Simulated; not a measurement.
# Co2Si6Ni: further runs on a relaxed guess, part 3 of 3

Aim: for this structure of Co2Si6Ni, compute bands, density of states and charges, tighten the relaxation, test it by its phonons and get its elastic tensor.

DFT PBE, scalar-relativistic, plane waves, PAW.

## 6. Zone-centre modes

File input.yaml:

```yaml
crystal:
  lattice:
    - [-1.9003173978, 1.9003173978, 8.0702943942]
    - [1.9003173978, -1.9003173978, 8.0702943942]
    - [1.9003173978, 1.9003173978, -8.0702943942]
  atoms:
    - { symbol: Co, position: [0.6658686549, 0.6658686549, 0.0] }
    - { symbol: Co, position: [0.3341313451, 0.3341313451, 0.0] }
    - { symbol: Si, position: [0.75, 0.25, 0.5] }
    - { symbol: Si, position: [0.4146791433, 0.9146791433, 0.5] }
    - { symbol: Si, position: [0.0853208567, 0.5853208567, 0.5] }
    - { symbol: Si, position: [0.9146791433, 0.4146791433, 0.5] }
    - { symbol: Si, position: [0.5853208567, 0.0853208567, 0.5] }
    - { symbol: Si, position: [0.25, 0.75, 0.5] }
    - { symbol: Ni, position: [0.0, 0.0, 0.0] }
basis:
  ecutwfc: 420
kpoints:
  mp_grid: { grid: [14, 14, 14] }
hamiltonian:
  xc: pbe
scf:
  occupations: { method: fermi_dirac, width: 0.15 }
output:
  eigenvalues: true
phonons:
  method: dfpt
  eigenvectors: true
```

The run is started by

```bash
> dft run input.yaml --threads 4 --pin off --max-ram 8192MiB --backend cpu --events-out ev --progress --plain --runs-dir out
```

The log of the run:

```text
Warning: RAYON_NUM_THREADS=4 ignored (pool sized by the plan → 4); use --threads N
band count auto-derived: 48 (N_el = 76.0; filled up to band 38; 47 by the electrons, moments and atoms)
zone centre: on kpoints.mp_grid the ground state, and the responses unless they are solved on pairs of k-points, stand on 428 of the mesh's 2744 k-points, reduced under 4 symmetry operations, with k and −k counted as one. Each operation leaves every solved displacement unchanged or reverses it
Engine: dft, x86_64-unknown-linux-gnu
Pseudopotentials: kind: paw
Pseudopotential: Co, paw, valence charge 17, recommended cutoff 420 eV (normal), Co.paw
Pseudopotential: Si, paw, valence charge 4, recommended cutoff 420 eV (normal), Si.paw
Pseudopotential: Ni, paw, valence charge 18, recommended cutoff 420 eV (normal), Ni.paw
Functional definition: PBE
  parameter kappa = 0.804
  parameter beta = 0.06672455060314922
  exchange = pbe_x(kappa = kappa, mu = beta*pi^2/3)
  correlation = pbe_c(beta = beta)
Crystal: 9 atoms, lattice volume = 116.574 Å³
Basis set: ecut = 420 eV, 2287 PW (Γ), exchange–correlation on 120×120×120 points (8 copies of the dense FFT grid, shifted against one another)
Bands: 48, of which v1, the nominal top of the filled ones, is band 38 counted from 1 (37 counted from 0)
Symmetry: 16 space group operations
k-points: 428 of 2744 (irreducible under 4 space group operations, time reversal used)
Non-local potential: Co, projectors of the file, l = 0: 3, l = 1: 2, l = 2: 3, l = 3: 1
Non-local potential: Si, projectors of the file, l = 0: 2, l = 1: 2, l = 2: 2
Non-local potential: Ni, projectors of the file, l = 0: 3, l = 1: 2, l = 2: 3, l = 3: 1
PAW form: soft (Blöchl's): semilocal exchange-correlation on the pseudo side does not see the compensation charge
PAW one-centre angular grid: Co, 590 points (default); XC on 64 Gauss nodes
PAW one-centre angular grid: Si, 110 points (default); XC on 64 Gauss nodes
PAW one-centre angular grid: Ni, 590 points (default); XC on 64 Gauss nodes
Initial density: superposition of atomic densities (neutral atoms: chi_scale 0, normalization atom), corrected by the library's trained network
Initial wavefunctions: pseudopotential atomic-orbital guess
Functional: x = pbe(κ = 0.804, μ = 0.2195149727645171), c = pbe(β = 0.06672455060314922)
SCF iter   1: F=—  HF=-19911.104330 eV  |F-HF|=—  |Δ(HF+E_count)|=         —  Δρ=7.77e-3  dr2=7.60e-2  ethr=1.77e-3  ⟨swp⟩=7.6  Hψ=89297  notcnv=0  defer=44
preconditioner: auto → Kerker (q_TF=auto, 2.541 Å⁻¹)  [metal: Δε(μ)=0.016 eV  Ē_g=7.426 eV  σ=0.150 eV  W_gap=0.03  n_scr=34 (ndim 8)  ℏωp=24.8 eV  f_vac=0.002  D(μ)=2.28/eV (n_scr^D=12)]
SCF iter   2: F=—  HF=-19911.098778 eV  |F-HF|=—  |Δ(HF+E_count)|=   5.55e-3  Δρ=4.41e-3  dr2=3.22e-2  ethr=1.00e-4  ⟨swp⟩=1.1  Hψ=24069  notcnv=0  defer=9
SCF iter   3: F=—  HF=-19911.095877 eV  |F-HF|=—  |Δ(HF+E_count)|=   2.90e-3  Δρ=2.48e-3  dr2=4.43e-3  ethr=4.24e-5  ⟨swp⟩=2.2  Hψ=25675  notcnv=0  defer=9
SCF iter   4: F=—  HF=-19911.095718 eV  |F-HF|=—  |Δ(HF+E_count)|=   1.60e-4  Δρ=6.08e-4  dr2=7.07e-4  ethr=5.83e-6  ⟨swp⟩=2.0  Hψ=25333  notcnv=0  defer=9
SCF iter   5: F=—  HF=-19911.095681 eV  |F-HF|=—  |Δ(HF+E_count)|=   3.67e-5  Δρ=1.70e-4  dr2=1.11e-4  ethr=9.31e-7  ⟨swp⟩=2.6  Hψ=28957  notcnv=0  defer=9
SCF iter   6: F=—  HF=-19911.095689 eV  |F-HF|=—  |Δ(HF+E_count)|=   7.79e-6  Δρ=1.65e-4  dr2=4.31e-5  ethr=1.46e-7  ⟨swp⟩=2.4  Hψ=30810  notcnv=0  defer=9
SCF iter   7: F=—  HF=-19911.095688 eV  |F-HF|=—  |Δ(HF+E_count)|=   1.00e-6  Δρ=4.43e-5  dr2=2.43e-6  ethr=5.67e-8  ⟨swp⟩=2.7  Hψ=30082  notcnv=0  defer=9
SCF iter   8: F=—  HF=-19911.095576 eV  |F-HF|=—  |Δ(HF+E_count)|=   1.12e-4  Δρ=1.85e-5  dr2=3.11e-7  ethr=3.19e-9  ⟨swp⟩=2.4  Hψ=31132  notcnv=0  defer=9
SCF iter   9: F=—  HF=-19911.095576 eV  |F-HF|=—  |Δ(HF+E_count)|=   2.04e-8  Δρ=5.83e-6  dr2=3.51e-8  ethr=4.09e-10  ⟨swp⟩=2.1  Hψ=27952  notcnv=0  defer=9
SCF iter  10: F=—  HF=-19911.095576 eV  |F-HF|=—  |Δ(HF+E_count)|=   7.56e-9  Δρ=1.07e-6  dr2=2.50e-9  ethr=4.62e-11  ⟨swp⟩=2.5  Hψ=31540  notcnv=0  defer=9
SCF iter  11: F=—  HF=-19911.095576 eV  |F-HF|=—  |Δ(HF+E_count)|=   1.12e-9  Δρ=6.14e-7  dr2=6.06e-10  ethr=3.28e-12  ⟨swp⟩=2.0  Hψ=31683  notcnv=0  defer=9
SCF iter  12: F=—  HF=-19911.095576 eV  |F-HF|=—  |Δ(HF+E_count)|=  1.42e-10  Δρ=1.70e-7  dr2=6.85e-11  ethr=1.00e-12  ⟨swp⟩=2.1  Hψ=25995  notcnv=0  defer=9
SCF iter  13: F=-19911.095576 eV  HF=-19911.095576 eV  |F-HF|=3.64e-12  |Δ(HF+E_count)|=  1.09e-11  Δρ=8.64e-8  dr2=7.17e-12  ethr=1.00e-12  ⟨swp⟩=6.1  Hψ=102603  notcnv=0
the search or the solves at the SCF's close seem to have found levels that the self-consistency loop had missed (the run counts 1). By its estimate they hold under 1e-12 electrons; where the run keeps them, the occupations were computed again with them
SCF 1 converged in 13 iterations: F = -19911.095576 eV  dr2 = 7.17e-12
DFPT response loops at Γ: preconditioner auto → Kerker (q_TF=auto, 2.541 Å⁻¹) (partly filled bands, converged f_vac=0.001); β = 1.00, the filter's whole step (`scf.mixing.beta` (0.50) is not read by the response loops under this deck's `scf.mixing.preconditioner`; to damp them name `kerker` or `kerker_dos`, under which they read `scf.mixing.beta`, and type it under 1.00, their step now; both keys bind the ground state too); Broyden in place of MSR1
the response loops of the zone centre start from zero, take more passes and end by a threshold: the memory limit or budget leaves too little room for the subspace of the ground state's own states beside the solves, or none could be made (phonons.method)
```

Wall time 56 min (4 threads of Intel Xeon at 2.50GHz (Skylake/Cascade Lake), shared host).

It was stopped at the time limit.

## 7. Elastic constants, atoms relaxed

Changes to input.yaml since step 6:

```diff
@@ -24,5 +24,8 @@
 output:
+  forces: true
+  stress: true
   eigenvalues: true
-phonons:
-  method: dfpt
-  eigenvectors: true
+elastic:
+  mode: relaxed_ion
+  amplitude: 0.005
+  stencil: two_point
```

The run is started by

```bash
> dft run input.yaml --threads 4 --pin off --max-ram 8192MiB --backend cpu --events-out ev --progress --plain --runs-dir out
```

The log of the run:

```text
Warning: RAYON_NUM_THREADS=4 ignored (pool sized by the plan → 4); use --threads N
band count auto-derived: 50 (N_el = 76.0; filled up to band 38; 47 by the electrons, moments and atoms)
[... 10 set-up lines as earlier in the session ...]
Crystal: 9 atoms, lattice volume = 116.574 Å³
Basis set: ecut = 420 eV, 2287 PW (Γ), exchange–correlation on 120×120×120 points (8 copies of the dense FFT grid, shifted against one another)
Bands: 50, of which v1, the nominal top of the filled ones, is band 38 counted from 1 (37 counted from 0)
[... 2 set-up lines as earlier in the session ...]
k-points: 244 of 2744
[... 10 set-up lines as earlier in the session ...]
SCF iter   1: F=—  HF=-19911.104352 eV  |F-HF|=—  |Δ(HF+E_count)|=         —  Δρ=7.83e-3  dr2=7.76e-2  ethr=1.77e-3  ⟨swp⟩=8.4  Hψ=54972  notcnv=0  defer=93
preconditioner: auto → Kerker (q_TF=auto, 2.541 Å⁻¹)  [metal: Δε(μ)=0.016 eV  Ē_g=7.887 eV  σ=0.150 eV  W_gap=0.03  n_scr=34 (ndim 8)  ℏωp=24.8 eV  f_vac=0.002  D(μ)=2.28/eV (n_scr^D=12)]
SCF iter   2: F=—  HF=-19911.098883 eV  |F-HF|=—  |Δ(HF+E_count)|=   5.47e-3  Δρ=4.54e-3  dr2=3.34e-2  ethr=1.02e-4  ⟨swp⟩=1.1  Hψ=14190  notcnv=0  defer=67
SCF iter   3: F=—  HF=-19911.095902 eV  |F-HF|=—  |Δ(HF+E_count)|=   2.98e-3  Δρ=2.52e-3  dr2=4.59e-3  ethr=4.39e-5  ⟨swp⟩=2.3  Hψ=15188  notcnv=0  defer=68
SCF iter   4: F=—  HF=-19911.095700 eV  |F-HF|=—  |Δ(HF+E_count)|=   2.02e-4  Δρ=5.66e-4  dr2=6.64e-4  ethr=6.03e-6  ⟨swp⟩=2.0  Hψ=14585  notcnv=0  defer=68
SCF iter   5: F=—  HF=-19911.095671 eV  |F-HF|=—  |Δ(HF+E_count)|=   2.84e-5  Δρ=1.96e-4  dr2=1.19e-4  ethr=8.73e-7  ⟨swp⟩=2.5  Hψ=16464  notcnv=0  defer=68
SCF iter   6: F=—  HF=-19911.095671 eV  |F-HF|=—  |Δ(HF+E_count)|=   6.38e-9  Δρ=1.37e-4  dr2=3.39e-5  ethr=1.56e-7  ⟨swp⟩=2.2  Hψ=17774  notcnv=0  defer=68
SCF iter   7: F=—  HF=-19911.095687 eV  |F-HF|=—  |Δ(HF+E_count)|=   1.60e-5  Δρ=6.08e-5  dr2=4.05e-6  ethr=4.46e-8  ⟨swp⟩=2.7  Hψ=17641  notcnv=0  defer=68
SCF iter   8: F=—  HF=-19911.095576 eV  |F-HF|=—  |Δ(HF+E_count)|=   1.12e-4  Δρ=1.65e-5  dr2=2.62e-7  ethr=5.32e-9  ⟨swp⟩=2.5  Hψ=17234  notcnv=0  defer=71
SCF iter   9: F=—  HF=-19911.095576 eV  |F-HF|=—  |Δ(HF+E_count)|=   4.21e-8  Δρ=6.31e-6  dr2=3.98e-8  ethr=3.45e-10  ⟨swp⟩=2.0  Hψ=17778  notcnv=0  defer=71
SCF iter  10: F=—  HF=-19911.095576 eV  |F-HF|=—  |Δ(HF+E_count)|=   7.48e-9  Δρ=1.14e-6  dr2=2.60e-9  ethr=5.23e-11  ⟨swp⟩=2.4  Hψ=17530  notcnv=0  defer=71
SCF iter  11: F=—  HF=-19911.095576 eV  |F-HF|=—  |Δ(HF+E_count)|=   1.11e-9  Δρ=5.93e-7  dr2=5.98e-10  ethr=3.42e-12  ⟨swp⟩=2.0  Hψ=18295  notcnv=0  defer=71
SCF iter  12: F=—  HF=-19911.095576 eV  |F-HF|=—  |Δ(HF+E_count)|=  1.42e-10  Δρ=1.52e-7  dr2=6.11e-11  ethr=7.86e-13 (applied; sched 1.00e-12)  ⟨swp⟩=2.3  Hψ=16800  notcnv=0  defer=78
SCF iter  13: F=—  HF=-19911.095576 eV  |F-HF|=—  |Δ(HF+E_count)|=  1.09e-11  Δρ=8.36e-8  dr2=7.65e-12  ethr=8.04e-14 (applied; sched 1.00e-12)  ⟨swp⟩=2.1  Hψ=17975  notcnv=0  defer=134
SCF iter  14: F=—  HF=-19911.095576 eV  |F-HF|=—  |Δ(HF+E_count)|=    0.00e0  Δρ=4.15e-8  dr2=2.71e-12  ethr=1.01e-14 (applied; sched 1.00e-12)  ⟨swp⟩=2.0  Hψ=17810  notcnv=0  defer=153
SCF iter  15: F=—  HF=-19911.095576 eV  |F-HF|=—  |Δ(HF+E_count)|=    0.00e0  Δρ=1.42e-8  dr2=2.89e-13  ethr=3.57e-15 (applied; sched 1.00e-12)  ⟨swp⟩=1.0  Hψ=12160  notcnv=0  defer=152
SCF iter  16: F=-19911.095576 eV  HF=-19911.095576 eV  |F-HF|=7.28e-12  |Δ(HF+E_count)|=  3.64e-12  Δρ=2.01e-9  dr2=5.64e-15  ethr=1.00e-12  ⟨swp⟩=7.5  Hψ=46012  notcnv=0
SCF 1 converged in 16 iterations: F = -19911.095576 eV  dr2 = 5.64e-15
relax step   1: F+E_penalty+E_count = -19911.09557565 eV  Δ(F+E_penalty+E_count) = +0.000e0 eV  max|allowed force component| = 1.776e-4 eV/Å  Δτ_max = 0.0000 Å  (16 SCF iters, accepted)
[... from here on, the SCF cycles and remarks between the steps are left out ...]
relax step   2: F+E_penalty+E_count = -19911.09557566 eV  Δ(F+E_penalty+E_count) = -3.103e-9 eV  max|allowed force component| = 9.820e-5 eV/Å  Δτ_max = 0.0000 Å  (10 SCF iters, accepted)
relax step   3: F+E_penalty+E_count = -19911.09557566 eV  Δ(F+E_penalty+E_count) = -1.019e-9 eV  max|allowed force component| = 6.526e-7 eV/Å  Δτ_max = 0.0000 Å  (12 SCF iters, accepted)
relax step   1: F+E_penalty+E_count = -19911.09253699 eV  Δ(F+E_penalty+E_count) = +0.000e0 eV  max|allowed force component| = 4.392e-2 eV/Å  Δτ_max = 0.0000 Å  (15 SCF iters, accepted)
relax step   2: F+E_penalty+E_count = -19911.09295533 eV  Δ(F+E_penalty+E_count) = -4.183e-4 eV  max|allowed force component| = 1.539e-2 eV/Å  Δτ_max = 0.0025 Å  (12 SCF iters, accepted)
relax step   3: F+E_penalty+E_count = -19911.09301028 eV  Δ(F+E_penalty+E_count) = -5.495e-5 eV  max|allowed force component| = 5.843e-4 eV/Å  Δτ_max = 0.0015 Å  (9 SCF iters, accepted)
relax step   4: F+E_penalty+E_count = -19911.09301030 eV  Δ(F+E_penalty+E_count) = -2.628e-8 eV  max|allowed force component| = 6.113e-4 eV/Å  Δτ_max = 0.0001 Å  (9 SCF iters, accepted)
relax step   5: F+E_penalty+E_count = -19911.09301037 eV  Δ(F+E_penalty+E_count) = -6.828e-8 eV  max|allowed force component| = 1.257e-5 eV/Å  Δτ_max = 0.0001 Å  (13 SCF iters, accepted)
relax step   1: F+E_penalty+E_count = -19911.09262218 eV  Δ(F+E_penalty+E_count) = +0.000e0 eV  max|allowed force component| = 4.158e-2 eV/Å  Δτ_max = 0.0000 Å  (16 SCF iters, accepted)
relax step   2: F+E_penalty+E_count = -19911.09305839 eV  Δ(F+E_penalty+E_count) = -4.362e-4 eV  max|allowed force component| = 1.366e-3 eV/Å  Δτ_max = 0.0038 Å  (11 SCF iters, accepted)
relax step   3: F+E_penalty+E_count = -19911.09305868 eV  Δ(F+E_penalty+E_count) = -2.914e-7 eV  max|allowed force component| = 2.040e-4 eV/Å  Δτ_max = 0.0001 Å  (10 SCF iters, accepted)
relax step   4: F+E_penalty+E_count = -19911.09305869 eV  Δ(F+E_penalty+E_count) = -1.017e-8 eV  max|allowed force component| = 5.420e-5 eV/Å  Δτ_max = 0.0000 Å  (9 SCF iters, accepted)
relax step   5: F+E_penalty+E_count = -19911.09305869 eV  Δ(F+E_penalty+E_count) = -6.185e-10 eV  max|allowed force component| = 1.659e-6 eV/Å  Δτ_max = 0.0000 Å  (13 SCF iters, accepted)
relax step   1: F+E_penalty+E_count = -19911.09348223 eV  Δ(F+E_penalty+E_count) = +0.000e0 eV  max|allowed force component| = 1.020e-2 eV/Å  Δτ_max = 0.0000 Å  (15 SCF iters, accepted)
relax step   2: F+E_penalty+E_count = -19911.09350024 eV  Δ(F+E_penalty+E_count) = -1.801e-5 eV  max|allowed force component| = 5.172e-4 eV/Å  Δτ_max = 0.0009 Å  (12 SCF iters, accepted)
relax step   3: F+E_penalty+E_count = -19911.09350030 eV  Δ(F+E_penalty+E_count) = -6.484e-8 eV  max|allowed force component| = 5.856e-6 eV/Å  Δτ_max = 0.0001 Å  (9 SCF iters, accepted)
relax step   1: F+E_penalty+E_count = -19911.09346840 eV  Δ(F+E_penalty+E_count) = +0.000e0 eV  max|allowed force component| = 9.706e-3 eV/Å  Δτ_max = 0.0000 Å  (16 SCF iters, accepted)
relax step   2: F+E_penalty+E_count = -19911.09348598 eV  Δ(F+E_penalty+E_count) = -1.758e-5 eV  max|allowed force component| = 7.211e-4 eV/Å  Δτ_max = 0.0008 Å  (12 SCF iters, accepted)
relax step   3: F+E_penalty+E_count = -19911.09348608 eV  Δ(F+E_penalty+E_count) = -1.041e-7 eV  max|allowed force component| = 1.329e-6 eV/Å  Δτ_max = 0.0001 Å  (10 SCF iters, accepted)
relax step   1: F+E_penalty+E_count = -19911.09424825 eV  Δ(F+E_penalty+E_count) = +0.000e0 eV  max|allowed force component| = 4.656e-2 eV/Å  Δτ_max = 0.0000 Å  (12 SCF iters, accepted)
Step cancelled. What follows is not a result of the run: it is the report of the last solve that finished, which converged after 12 SCF iterations.
Free energy (F): -19911.094248 eV
Harris-Foulkes:  -19911.094248 eV  (|F-HF|=7.28e-12)
Internal energy: -19910.923467 eV  (E = F + TS)
E sigma→0 (E₀):  -19911.008858 eV
Entropy (-TS):   -0.170781 eV (-18.976 meV/atom)
Fermi energy:    12.916747 eV
--- Per-component energies (eV) ---
  E_band       = -915.964783
  E_kinetic    = 1464.845234
  E_local      = -13106.111068  (includes V_loc(G=0)·N_el)
  E_nonlocal   = 1680.332987
  E_hartree    = 5688.948816
  E_xc         = -747.313202
  E_vxc        = -818.851636  (∫ρ·V_xc dr)
  E_paw        = -7733.459265  (= ΣΔE_a)
  E_vpaw       = -1514.078833  (= ΣTr[D̂ρ^β])
  E_aug_tail   = 0.000910  (compensation charges beyond the density's cutoff)
  E_ewald      = -7158.167879
  E_smearing   = -0.170781  (= −TS)
  E_closure    = 0.000000  (closes the sum)
  Σ components = -19911.094248   (vs F -19911.094248, Δ=0.00e0)
--- Forces (eV/Å), atoms counted from 1 ---
  atom   1  Co     0.00000000     0.00943103     0.00001467
  atom   2  Co     0.00000000    -0.00943103    -0.00001467
  atom   3  Si     0.00000000    -0.04171915    -0.00040238
  atom   4  Si     0.00000000    -0.03573595    -0.00038968
  atom   5  Si     0.00000000    -0.04656015    -0.00037803
  atom   6  Si     0.00000000     0.04656015     0.00037803
  atom   7  Si     0.00000000     0.03573595     0.00038968
  atom   8  Si     0.00000000     0.04171915     0.00040238
  atom   9  Ni     0.00000000     0.00000000     0.00000000
  max |Σ_I F_I| component: 1.39e-17 eV/Å
End of that report.
Error: SIGTERM received: cancelled by the caller after 1 completed ionic steps
```

It took 34 min on 4 threads of Intel Xeon at 2.50GHz (Skylake/Cascade Lake), shared host.

Time ran out before the run ended; nothing from it is used below.

## 8. Results

What follows sums up all 3 parts.

```
                 quantity                                    value
                      gap                             none (metal)
states at the Fermi level                     2.29 per eV per cell
            Bader charges  Co -0.96, Si +0.47 to +0.48, Ni -0.93 e
```

Bands cross the Fermi level: a metal at this level of theory. Of the projected weight within 0.25 eV of the Fermi level, the largest part is Si 3p (50 %) and Co 3d (32 %). The projections leave out shells that the potentials don't hold, such as empty d states. Bader charges reach 1.0 e, so charge transfer in this metal is moderate. The final runs have no spin polarisation, so a magnetic state may lie lower.

In a charged cell the pressure and stress hold a term of the neutralising background, so they aren't those of the solid.
